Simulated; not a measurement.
# CO2 (CO2-I): the structure under pressure, part 2 of 4

The task, for CO2 (CO2-I): follow the structure under pressure.

DFT PBE, scalar-relativistic, plane waves, PAW. The steps go on from the part before.

### Step 3. Cell and atoms relaxed at 10 GPa

It takes the final geometry of step 2.

The input, input.yaml:

```yaml
crystal:
  lattice:
    - [5.2690161078, 0.0, 0.0]
    - [0.0, 5.2690161078, 0.0]
    - [0.0, 0.0, 5.2690161078]
  atoms:
    - { symbol: C, position: [0.0, 0.0, 0.0] }
    - { symbol: C, position: [0.5, 0.0, 0.5] }
    - { symbol: C, position: [0.5, 0.5, 0.0] }
    - { symbol: C, position: [0.0, 0.5, 0.5] }
    - { symbol: O, position: [0.1277484945, 0.1277484945, 0.1277484945] }
    - { symbol: O, position: [0.8722515055, 0.8722515055, 0.8722515055] }
    - { symbol: O, position: [0.3722515055, 0.8722515055, 0.6277484945] }
    - { symbol: O, position: [0.6277484945, 0.1277484945, 0.3722515055] }
    - { symbol: O, position: [0.6277484945, 0.3722515055, 0.8722515055] }
    - { symbol: O, position: [0.3722515055, 0.6277484945, 0.1277484945] }
    - { symbol: O, position: [0.8722515055, 0.6277484945, 0.3722515055] }
    - { symbol: O, position: [0.1277484945, 0.3722515055, 0.6277484945] }
scf:
  occupations: { method: fixed }
output:
  forces: true
  stress: true
  eigenvalues: true
hamiltonian:
  xc: pbe
basis:
  ecutwfc: 600
kpoints:
  mp_grid: { grid: [4, 4, 4] }
relax:
  f_tol: 0.003
  max_steps: 60
  cell: { stress_tol: 0.03, p_target: 10 }
```

Command:

```sh
> dft run input.yaml --threads 3 --pin off --max-ram 8192MiB --backend cpu --events-out ev --progress --plain --runs-dir out
```

The program printed:

```text
Warning: RAYON_NUM_THREADS=3 ignored (pool sized by the plan → 3); use --threads N
Engine: dft, aarch64-unknown-linux-gnu
Pseudopotentials: kind: paw
Pseudopotential: C, paw, valence charge 4, recommended cutoff 420 eV (normal), C.paw
Pseudopotential: O, paw, valence charge 6, recommended cutoff 420 eV (normal), O.paw
Functional definition: PBE
  parameter kappa = 0.804
  parameter beta = 0.06672455060314922
  exchange = pbe_x(kappa = kappa, mu = beta*pi^2/3)
  correlation = pbe_c(beta = beta)
Crystal: 12 atoms, lattice volume = 146.281 Å³
Basis set: ecut = 600 eV, 4945 PW (Γ), exchange–correlation on 90×90×90 points (8 copies of the dense FFT grid, shifted against one another)
Bands: 44, of which v1, the nominal top of the filled ones, is band 32 counted from 1 (31 counted from 0)
Symmetry: 24 space group operations
Space group: Pa-3 (ITA 205), of the structure as read, at distance tolerance 5.3e-5 Å
k-points: 11 of 64
Non-local potential: C, projectors of the file, l = 0: 2, l = 1: 2, l = 2: 1
Non-local potential: O, projectors of the file, l = 0: 2, l = 1: 2, l = 2: 1
PAW form: soft (Blöchl's): semilocal exchange-correlation on the pseudo side does not see the compensation charge
PAW one-centre angular grid: C, 110 points (default); XC on 64 Gauss nodes
PAW one-centre angular grid: O, 110 points (default); XC on 64 Gauss nodes
Initial density: superposition of atomic densities (neutral atoms: chi_scale 0, normalization atom), corrected by the library's trained network
Initial wavefunctions: pseudopotential atomic-orbital guess
Functional: x = pbe(κ = 0.804, μ = 0.2195149727645171), c = pbe(β = 0.06672455060314922)
SCF iter   1: F=—  HF=-5539.124288 eV  |F-HF|=—  |Δ(HF+E_count)|=         —  Δρ=7.24e-3  dr2=5.61e-2  ethr=1.77e-3  ⟨swp⟩=5.2  Hψ=1892  notcnv=0  defer=91
preconditioner: auto → Resta (q_TF=auto, 2.377 Å⁻¹)  ε∞=3.3  [insulator: Δε(μ)=7.007 eV  Ē_g=16.260 eV  n_scr=26 (ndim 8)  ℏωp=24.6 eV  f_vac=0.085  ε∞_Penn≈3.3]
SCF iter   2: F=—  HF=-5539.116132 eV  |F-HF|=—  |Δ(HF+E_count)|=   8.16e-3  Δρ=2.48e-3  dr2=2.97e-3  ethr=8.76e-5  ⟨swp⟩=2.0  Hψ=910  notcnv=0  defer=102
SCF iter   3: F=—  HF=-5539.117058 eV  |F-HF|=—  |Δ(HF+E_count)|=   9.26e-4  Δρ=1.13e-3  dr2=5.49e-4  ethr=4.64e-6  ⟨swp⟩=2.0  Hψ=802  notcnv=0  defer=102
SCF iter   4: F=—  HF=-5539.117987 eV  |F-HF|=—  |Δ(HF+E_count)|=   9.29e-4  Δρ=2.35e-4  dr2=4.20e-5  ethr=8.58e-7  ⟨swp⟩=2.0  Hψ=720  notcnv=0  defer=102
SCF iter   5: F=—  HF=-5539.117979 eV  |F-HF|=—  |Δ(HF+E_count)|=   8.68e-6  Δρ=2.48e-5  dr2=1.21e-6  ethr=6.56e-8  ⟨swp⟩=2.2  Hψ=692  notcnv=0  defer=48
SCF iter   6: F=-5539.117981 eV  HF=-5539.117981 eV  |F-HF|=8.85e-8  |Δ(HF+E_count)|=   2.40e-6  Δρ=4.98e-6  dr2=4.24e-8  ethr=1.56e-10  ⟨swp⟩=12.0  Hψ=2652  notcnv=0
SCF 1 converged in 6 iterations: F = -5539.117981 eV  dr2 = 4.24e-8
relax step   1: F+E_penalty+E_count = -5539.11798102 eV  Δ(F+E_penalty+E_count) = +0.000e0 eV  max|allowed force component| = 5.319e-4 eV/Å  Δτ_max = 0.0000 Å  P = +4.989 GPa  Ω = 146.281 Å³  (6 SCF iters, dr2 threshold 1.00e-7 eV, accepted)
Crystal: 12 atoms, lattice volume = 125.905 Å³
Basis set: ecut = 600 eV, 4169 PW (Γ), exchange–correlation on 90×90×90 points (8 copies of the dense FFT grid, shifted against one another)
Initial density: handed on by an earlier stage of this run
Initial wavefunctions: those handed on with the density
iter 1 solved again at ethr=4.05e-4 eV; its pass at ethr=3.10e-3 eV (dr2=2.59e-1 eV) is discarded
SCF iter   1: F=—  HF=-5538.204872 eV  |F-HF|=—  |Δ(HF+E_count)|=         —  Δρ=1.78e-2  dr2=2.53e-1  ethr=4.05e-4  ⟨swp⟩=1.2  Hψ=2183  notcnv=0  defer=82
preconditioner: auto → Resta (q_TF=auto, 2.437 Å⁻¹)  ε∞=3.5  [insulator: Δε(μ)=7.430 eV  Ē_g=16.689 eV  n_scr=26 (ndim 8)  ℏωp=26.5 eV  f_vac=0.033  ε∞_Penn≈3.5]
SCF iter   2: F=—  HF=-5538.141325 eV  |F-HF|=—  |Δ(HF+E_count)|=   6.35e-2  Δρ=8.93e-3  dr2=4.26e-2  ethr=3.96e-4  ⟨swp⟩=2.0  Hψ=731  notcnv=0  defer=102
SCF iter   3: F=—  HF=-5538.134508 eV  |F-HF|=—  |Δ(HF+E_count)|=   6.82e-3  Δρ=3.15e-3  dr2=8.77e-3  ethr=6.66e-5  ⟨swp⟩=2.0  Hψ=795  notcnv=0  defer=102
SCF iter   4: F=—  HF=-5538.134151 eV  |F-HF|=—  |Δ(HF+E_count)|=   3.57e-4  Δρ=6.67e-4  dr2=2.71e-4  ethr=1.37e-5  ⟨swp⟩=2.0  Hψ=799  notcnv=0  defer=102
SCF iter   5: F=—  HF=-5538.134446 eV  |F-HF|=—  |Δ(HF+E_count)|=   2.95e-4  Δρ=1.06e-4  dr2=9.03e-6  ethr=4.23e-7  ⟨swp⟩=2.0  Hψ=748  notcnv=0  defer=100
SCF iter   6: F=-5538.134464 eV  HF=-5538.134464 eV  |F-HF|=4.09e-7  |Δ(HF+E_count)|=   1.77e-5  Δρ=2.20e-5  dr2=3.98e-7  ethr=1.87e-9  ⟨swp⟩=11.0  Hψ=2626  notcnv=0
SCF 2 converged in 6 iterations: F = -5538.134464 eV  dr2 = 3.98e-7
relax step   2: F+E_penalty+E_count = -5538.13446410 eV  Δ(F+E_penalty+E_count) = +9.835e-1 eV  max|allowed force component| = 4.569e-2 eV/Å  Δτ_max = 0.0556 Å  P = +11.747 GPa  Ω = 125.905 Å³  energy of the carried Pulay correction = +5.534e-3 eV  (6 SCF iters, dr2 threshold 1.20e-6 eV, accepted)
Crystal: 12 atoms, lattice volume = 130.008 Å³
Basis set: ecut = 600 eV, 4385 PW (Γ), exchange–correlation on 90×90×90 points (8 copies of the dense FFT grid, shifted against one another)
iter 1 solved again at ethr=2.64e-5 eV; its pass at ethr=3.10e-3 eV (dr2=1.69e-2 eV) is discarded
SCF iter   1: F=—  HF=-5538.408143 eV  |F-HF|=—  |Δ(HF+E_count)|=         —  Δρ=4.14e-3  dr2=1.57e-2  ethr=2.64e-5  ⟨swp⟩=2.1  Hψ=1948  notcnv=0  defer=58
preconditioner: auto → Resta (q_TF=auto, 2.424 Å⁻¹)  ε∞=3.5  [insulator: Δε(μ)=7.269 eV  Ē_g=16.516 eV  n_scr=26 (ndim 8)  ℏωp=26.1 eV  f_vac=0.056  ε∞_Penn≈3.5]
SCF iter   2: F=—  HF=-5538.404020 eV  |F-HF|=—  |Δ(HF+E_count)|=   4.12e-3  Δρ=2.02e-3  dr2=2.57e-3  ethr=2.46e-5  ⟨swp⟩=2.0  Hψ=771  notcnv=0  defer=102
SCF iter   3: F=—  HF=-5538.403592 eV  |F-HF|=—  |Δ(HF+E_count)|=   4.27e-4  Δρ=7.34e-4  dr2=5.42e-4  ethr=4.02e-6  ⟨swp⟩=2.4  Hψ=780  notcnv=0  defer=102
SCF iter   4: F=—  HF=-5538.403491 eV  |F-HF|=—  |Δ(HF+E_count)|=   1.01e-4  Δρ=1.69e-4  dr2=1.87e-5  ethr=8.47e-7  ⟨swp⟩=3.0  Hψ=861  notcnv=0  defer=44
SCF iter   5: F=-5538.403518 eV  HF=-5538.403517 eV  |F-HF|=1.18e-6  |Δ(HF+E_count)|=   2.52e-5  Δρ=2.58e-5  dr2=4.93e-7  ethr=1.87e-9  ⟨swp⟩=8.7  Hψ=2646  notcnv=0
SCF 3 converged in 5 iterations: F = -5538.403518 eV  dr2 = 4.93e-7
relax step   3: F+E_penalty+E_count = -5538.40351768 eV  Δ(F+E_penalty+E_count) = -2.691e-1 eV  max|allowed force component| = 9.338e-3 eV/Å  Δτ_max = 0.0112 Å  P = +9.622 GPa  Ω = 130.008 Å³  energy of the carried Pulay correction = +4.338e-3 eV  (5 SCF iters, dr2 threshold 1.20e-6 eV, accepted)
Crystal: 12 atoms, lattice volume = 129.296 Å³
Basis set: ecut = 600 eV, 4337 PW (Γ), exchange–correlation on 90×90×90 points (8 copies of the dense FFT grid, shifted against one another)
iter 1 solved again at ethr=2.24e-6 eV; its pass at ethr=3.10e-3 eV (dr2=1.43e-3 eV) is discarded
SCF iter   1: F=—  HF=-5538.359874 eV  |F-HF|=—  |Δ(HF+E_count)|=         —  Δρ=1.06e-3  dr2=1.14e-3  ethr=2.24e-6  ⟨swp⟩=2.6  Hψ=1700  notcnv=0  defer=101
preconditioner: auto → Resta (q_TF=auto, 2.427 Å⁻¹)  ε∞=3.5  [insulator: Δε(μ)=7.325 eV  Ē_g=16.577 eV  n_scr=26 (ndim 8)  ℏωp=26.1 eV  f_vac=0.050  ε∞_Penn≈3.5]
SCF iter   2: F=—  HF=-5538.359499 eV  |F-HF|=—  |Δ(HF+E_count)|=   3.75e-4  Δρ=4.41e-4  dr2=1.85e-4  ethr=1.78e-6  ⟨swp⟩=2.7  Hψ=787  notcnv=0  defer=102
SCF iter   3: F=—  HF=-5538.359360 eV  |F-HF|=—  |Δ(HF+E_count)|=   1.39e-4  Δρ=1.43e-4  dr2=2.41e-5  ethr=2.90e-7  ⟨swp⟩=2.8  Hψ=832  notcnv=0  defer=44
SCF iter   4: F=—  HF=-5538.359356 eV  |F-HF|=—  |Δ(HF+E_count)|=   4.29e-6  Δρ=4.84e-5  dr2=1.42e-6  ethr=3.77e-8  ⟨swp⟩=2.0  Hψ=777  notcnv=0  defer=44
SCF iter   5: F=-5538.359357 eV  HF=-5538.359357 eV  |F-HF|=5.15e-8  |Δ(HF+E_count)|=   1.09e-6  Δρ=5.88e-6  dr2=2.32e-8  ethr=5.58e-10  ⟨swp⟩=9.2  Hψ=2262  notcnv=0
SCF 4 converged in 5 iterations: F = -5538.359357 eV  dr2 = 2.32e-8
relax step   4: F+E_penalty+E_count = -5538.35935669 eV  Δ(F+E_penalty+E_count) = +4.416e-2 eV  max|allowed force component| = 8.033e-2 eV/Å  Δτ_max = 0.0006 Å  P = +10.468 GPa  Ω = 129.296 Å³  energy of the carried Pulay correction = +4.543e-3 eV  (5 SCF iters, dr2 threshold 3.57e-7 eV, accepted)
Crystal: 12 atoms, lattice volume = 129.221 Å³
iter 1 solved again at ethr=3.22e-7 eV; its pass at ethr=3.10e-3 eV (dr2=2.06e-4 eV) is discarded
SCF iter   1: F=—  HF=-5538.355462 eV  |F-HF|=—  |Δ(HF+E_count)|=         —  Δρ=5.52e-4  dr2=2.50e-4  ethr=3.22e-7  ⟨swp⟩=2.8  Hψ=1592  notcnv=0  defer=44
preconditioner: auto → Resta (q_TF=auto, 2.427 Å⁻¹)  ε∞=3.5  [insulator: Δε(μ)=7.302 eV  Ē_g=16.547 eV  n_scr=26 (ndim 8)  ℏωp=26.1 eV  f_vac=0.050  ε∞_Penn≈3.5]
SCF iter   2: F=—  HF=-5538.355382 eV  |F-HF|=—  |Δ(HF+E_count)|=   8.01e-5  Δρ=2.24e-4  dr2=3.83e-5  ethr=3.22e-7  ⟨swp⟩=2.5  Hψ=764  notcnv=0  defer=44
SCF iter   3: F=-5538.355369 eV  HF=-5538.355369 eV  |F-HF|=2.50e-7  |Δ(HF+E_count)|=   1.25e-5  Δρ=2.74e-5  dr2=5.03e-7  ethr=8.55e-10  ⟨swp⟩=8.3  Hψ=2918  notcnv=0
SCF 5 converged in 3 iterations: F = -5538.355369 eV  dr2 = 5.03e-7
relax step   5: F+E_penalty+E_count = -5538.35536908 eV  Δ(F+E_penalty+E_count) = +3.988e-3 eV  max|allowed force component| = 1.595e-5 eV/Å  Δτ_max = 0.0016 Å  P = +9.999 GPa  Ω = 129.221 Å³  energy of the carried Pulay correction = +4.564e-3 eV  (3 SCF iters, dr2 threshold 5.47e-7 eV, accepted)
Initial wavefunctions: pseudopotential atomic-orbital guess (no wavefunctions were taken with the density)
iter 1 solved again at ethr=4.97e-8 eV; its pass at ethr=3.10e-3 eV (dr2=3.18e-5 eV) is discarded
SCF iter   1: F=—  HF=-5538.351727 eV  |F-HF|=—  |Δ(HF+E_count)|=         —  Δρ=1.80e-4  dr2=3.47e-6  ethr=4.97e-8  ⟨swp⟩=4.0  Hψ=3063  notcnv=0  defer=102
preconditioner: auto → Resta (q_TF=auto, 2.427 Å⁻¹)  ε∞=3.5  [insulator: Δε(μ)=7.304 eV  Ē_g=16.553 eV  n_scr=26 (ndim 8)  ℏωp=26.1 eV  f_vac=0.050  ε∞_Penn≈3.5]
SCF iter   2: F=—  HF=-5538.351657 eV  |F-HF|=—  |Δ(HF+E_count)|=   7.03e-5  Δρ=9.34e-5  dr2=8.44e-7  ethr=5.42e-9  ⟨swp⟩=2.7  Hψ=806  notcnv=0  defer=76
SCF iter   3: F=—  HF=-5538.351662 eV  |F-HF|=—  |Δ(HF+E_count)|=   4.81e-6  Δρ=1.30e-5  dr2=1.26e-7  ethr=1.32e-9  ⟨swp⟩=2.0  Hψ=792  notcnv=0  defer=76
SCF iter   4: F=—  HF=-5538.351662 eV  |F-HF|=—  |Δ(HF+E_count)|=   1.44e-8  Δρ=1.49e-6  dr2=9.76e-10  ethr=1.97e-10  ⟨swp⟩=2.4  Hψ=858  notcnv=0  defer=76
SCF iter   5: F=—  HF=-5538.351662 eV  |F-HF|=—  |Δ(HF+E_count)|=   1.62e-9  Δρ=3.52e-7  dr2=1.19e-10  ethr=1.53e-12  ⟨swp⟩=2.0  Hψ=792  notcnv=0  defer=76
SCF iter   6: F=-5538.351662 eV  HF=-5538.351662 eV  |F-HF|=6.37e-12  |Δ(HF+E_count)|=  1.34e-10  Δρ=9.56e-8  dr2=1.15e-11  ethr=1.00e-12  ⟨swp⟩=12.2  Hψ=2435  notcnv=0
SCF 6 converged in 6 iterations: F = -5538.351662 eV  dr2 = 1.15e-11
relax step   6: F+E_penalty+E_count = -5538.35166151 eV  Δ(F+E_penalty+E_count) = +3.708e-3 eV  max|allowed force component| = 1.434e-3 eV/Å  Δτ_max = 0.0000 Å  P = +9.989 GPa  Ω = 129.221 Å³  stress off target by 1.05e-2 GPa  SCF on the basis re-selected at this cell (its energy is not comparable with the rows above)  (6 SCF iters)
basis re-selected at this cell: Δ(F+E_penalty+E_count) = +3.708e-3 eV, ΔP = -0.009 GPa vs the last step (what re-selecting the basis moved, of the pressure what is left beyond the Pulay correction that the steps carried, after the strain that the cell walked since its last selection, with what the two solves' SCF thresholds leave and, on support functions, any second-order correction that the steps lacked; it is no measure of the basis error at this ecutwfc). This SCF's stress stands 1.05e-2 GPa from its target on what of the cell is left free (relax.cell.stress_tol is 3.00e-2 GPa) and its largest allowed force component is 1.43e-3 eV/Å (relax.f_tol is 3.00e-3 eV/Å): within both
SCF converged after 6 iterations
Free energy (F): -5538.351662 eV
Harris-Foulkes:  -5538.351662 eV  (|F-HF|=6.37e-12)
Internal energy: -5538.351662 eV  (E = F + TS)
E sigma→0 (E₀):  -5538.351662 eV
Fermi energy:    0.673094 eV
--- Per-component energies (eV) ---
  E_band       = -439.648814
  E_kinetic    = 1751.576538
  E_local      = -4013.919221  (includes V_loc(G=0)·N_el)
  E_nonlocal   = 502.836821
  E_hartree    = 1304.724021
  E_xc         = -768.847066
  E_vxc        = -972.215646  (∫ρ·V_xc dr)
  E_paw        = -1665.425018  (= ΣΔE_a)
  E_vpaw       = -317.380363  (= ΣTr[D̂ρ^β])
  E_aug_tail   = 0.004852  (compensation charges beyond the density's cutoff)
  E_ewald      = -2649.302589
  E_smearing   = -0.000000  (= −TS)
  E_closure    = 0.000000  (closes the sum)
  Σ components = -5538.351662   (vs F -5538.351662, Δ=0.00e0)
--- Forces (eV/Å), atoms counted from 1 ---
  atom   1  C      0.00000000    -0.00000000     0.00000000
  atom   2  C     -0.00000000    -0.00000000     0.00000000
  atom   3  C     -0.00000000    -0.00000000    -0.00000000
  atom   4  C     -0.00000000    -0.00000000    -0.00000000
  atom   5  O      0.00143354     0.00143354     0.00143354
  atom   6  O     -0.00143354    -0.00143354    -0.00143354
  atom   7  O     -0.00143354    -0.00143354     0.00143354
  atom   8  O      0.00143354     0.00143354    -0.00143354
  atom   9  O      0.00143354    -0.00143354    -0.00143354
  atom  10  O     -0.00143354     0.00143354     0.00143354
  atom  11  O     -0.00143354     0.00143354    -0.00143354
  atom  12  O      0.00143354    -0.00143354     0.00143354
  max |Σ_I F_I| component: 1.13e-17 eV/Å
--- Stress (GPa, compression-positive) ---
        9.989452       0.000000       0.000000
        0.000000       9.989452      -0.000000
        0.000000      -0.000000       9.989452
  P = ⅓ Tr σ = 9.9895 GPa (99.895 kbar)
--- Band table (eV; the first three rows and the last of 11) ---
  k-point 0: bands = ["-20.5099", "-19.8803", "-19.8803", "-19.8803", "-19.1051", "-19.1051", "-19.1051", "-18.9254", "-5.1321", "-5.1321", "-5.1321", "-5.0817", "-5.0817", "-5.0817", "-4.5733", "-3.7635", "-3.7635", "-3.4674", "-3.3049", "-3.3049", "-3.3049", "-2.3930", "-2.3930", "-2.3930", "-0.8723", "-0.8723", "-0.8723", "0.2708", "0.2708", "0.2708", "0.6731", "0.6731", "7.9775", "8.2666", "8.2666", "8.2666", "8.8455", "8.8455", "9.7414", "9.7414", "9.7414", "12.4787", "12.4787", "12.4787"]
  k-point 1: bands = ["-20.4317", "-19.9934", "-19.8798", "-19.8798", "-19.0934", "-19.0866", "-19.0788", "-18.9517", "-5.3994", "-5.3851", "-5.2833", "-5.1883", "-4.6527", "-4.5956", "-4.4865", "-3.8233", "-3.6964", "-3.4700", "-3.4231", "-3.4178", "-3.1874", "-2.6494", "-2.5841", "-2.5121", "-0.6433", "-0.6029", "-0.5533", "0.2192", "0.2309", "0.3802", "0.4540", "0.6508", "8.1802", "8.2522", "8.4057", "8.5771", "8.7068", "8.8642", "9.4648", "9.5756", "9.6127", "11.5782", "12.7465", "12.7652"]
  k-point 2: bands = ["-20.2282", "-20.2282", "-19.8793", "-19.8793", "-19.0767", "-19.0767", "-19.0152", "-19.0152", "-5.4517", "-5.4517", "-5.3719", "-5.3719", "-4.3080", "-4.3080", "-4.1518", "-4.1518", "-3.7064", "-3.7064", "-3.3529", "-3.3529", "-2.9810", "-2.9810", "-2.7522", "-2.7522", "-0.2085", "-0.2085", "-0.0925", "-0.0925", "0.0843", "0.0843", "0.5565", "0.5565", "8.2116", "8.2116", "8.6083", "8.6083", "9.0398", "9.0398", "9.3773", "9.3773", "9.9480", "9.9480", "13.0584", "13.0584"]
  k-point 10: bands = ["-20.0383", "-20.0383", "-20.0383", "-20.0383", "-19.0681", "-19.0681", "-19.0681", "-19.0681", "-5.1628", "-5.1628", "-5.1628", "-5.1628", "-4.9834", "-4.9834", "-4.9834", "-4.9834", "-2.8651", "-2.8651", "-2.8651", "-2.8651", "-2.8320", "-2.8320", "-2.8320", "-2.8320", "-0.0308", "-0.0308", "-0.0308", "-0.0308", "0.0510", "0.0510", "0.0510", "0.0510", "8.1411", "8.1411", "8.1411", "8.1411", "9.7079", "9.7079", "9.7079", "9.7079", "11.1517", "11.1517", "11.1517", "11.1517"]
--- Relaxed structure (5 steps of the walk, 5 accepted, 1 SCFs on fresh bases) ---
  F+E_penalty+E_count = -5538.35166151 eV   max|allowed force component| = 1.434e-3 eV/Å   (the final SCF, on the basis selected at the relaxed cell)
  cell:  # Å, volume = 129.2206 Å³
    - [5.055652383466652, -4.3293300208204735e-33, -1.0271626370065256e-33]
    - [-4.586120680072105e-33, 5.055652383466652, 0.0]
    - [-1.0271626370065256e-33, 0.0, 5.055652383466652]
  atoms:
    - { symbol: C, position: [-8.402249642829486e-20, -9.431096537869512e-21, 2.743591720107531e-19] }
    - { symbol: C, position: [0.5, -9.431096537870974e-21, 0.5] }
    - { symbol: C, position: [0.5, 0.5, 2.743591720107552e-19] }
    - { symbol: C, position: [-8.402249642829241e-20, 0.5, 0.5] }
    - { symbol: O, position: [0.13284255113869803, 0.13284255113869803, 0.13284255113869803] }
    - { symbol: O, position: [0.8671574488613021, 0.8671574488613021, 0.8671574488613021] }
    - { symbol: O, position: [0.367157448861302, 0.8671574488613021, 0.632842551138698] }
    - { symbol: O, position: [0.632842551138698, 0.13284255113869803, 0.367157448861302] }
    - { symbol: O, position: [0.632842551138698, 0.367157448861302, 0.8671574488613021] }
    - { symbol: O, position: [0.367157448861302, 0.632842551138698, 0.13284255113869803] }
    - { symbol: O, position: [0.8671574488613021, 0.632842551138698, 0.367157448861302] }
    - { symbol: O, position: [0.13284255113869803, 0.367157448861302, 0.632842551138698] }
```

Run time: 16 s. Hardware: 3 threads of Arm Neoverse V1, shared host; peak memory 0.56 GiB.

Step by step:

| step | energy from step 1 (eV/cell) | largest force component (eV/Å) | pressure (GPa) | volume (Å³) |
| --- | --- | --- | --- | --- |
| 1 | 0.0000 | 0.0005 | 4.99 | 146.28 |
| 2 | 0.9835 | 0.0457 | 11.75 | 125.90 |
| 3 | 0.7145 | 0.0093 | 9.62 | 130.01 |
| 4 | 0.7586 | 0.0803 | 10.47 | 129.30 |
| 5 | 0.7626 | 0.0000 | 10.00 | 129.22 |
| 6 | 0.7663 | 0.0014 | 9.99 | 129.22 |

Step 1 is the start. Step 6 repeats the geometry before it on a plane-wave basis chosen anew for that cell, so its energy need not be comparable with the rows above.

«Before» is this run's own start.

|  | before | after | change |
| --- | --- | --- | --- |
| a (Å) | 5.269 | 5.056 | -4.0 % |
| b (Å) | 5.269 | 5.056 | -4.0 % |
| c (Å) | 5.269 | 5.056 | -4.0 % |
| volume (Å³/atom) | 12.19 | 10.77 | -11.7 % |
| shortest distance (Å) | 1.166 | 1.163 | -0.2 % |
| space group (0.01 Å) | Pa-3 | Pa-3 | same |

The run keeps the 24 symmetry operations of the start, so it could not have lowered the symmetry.

(Continued in part 3 of 4.)
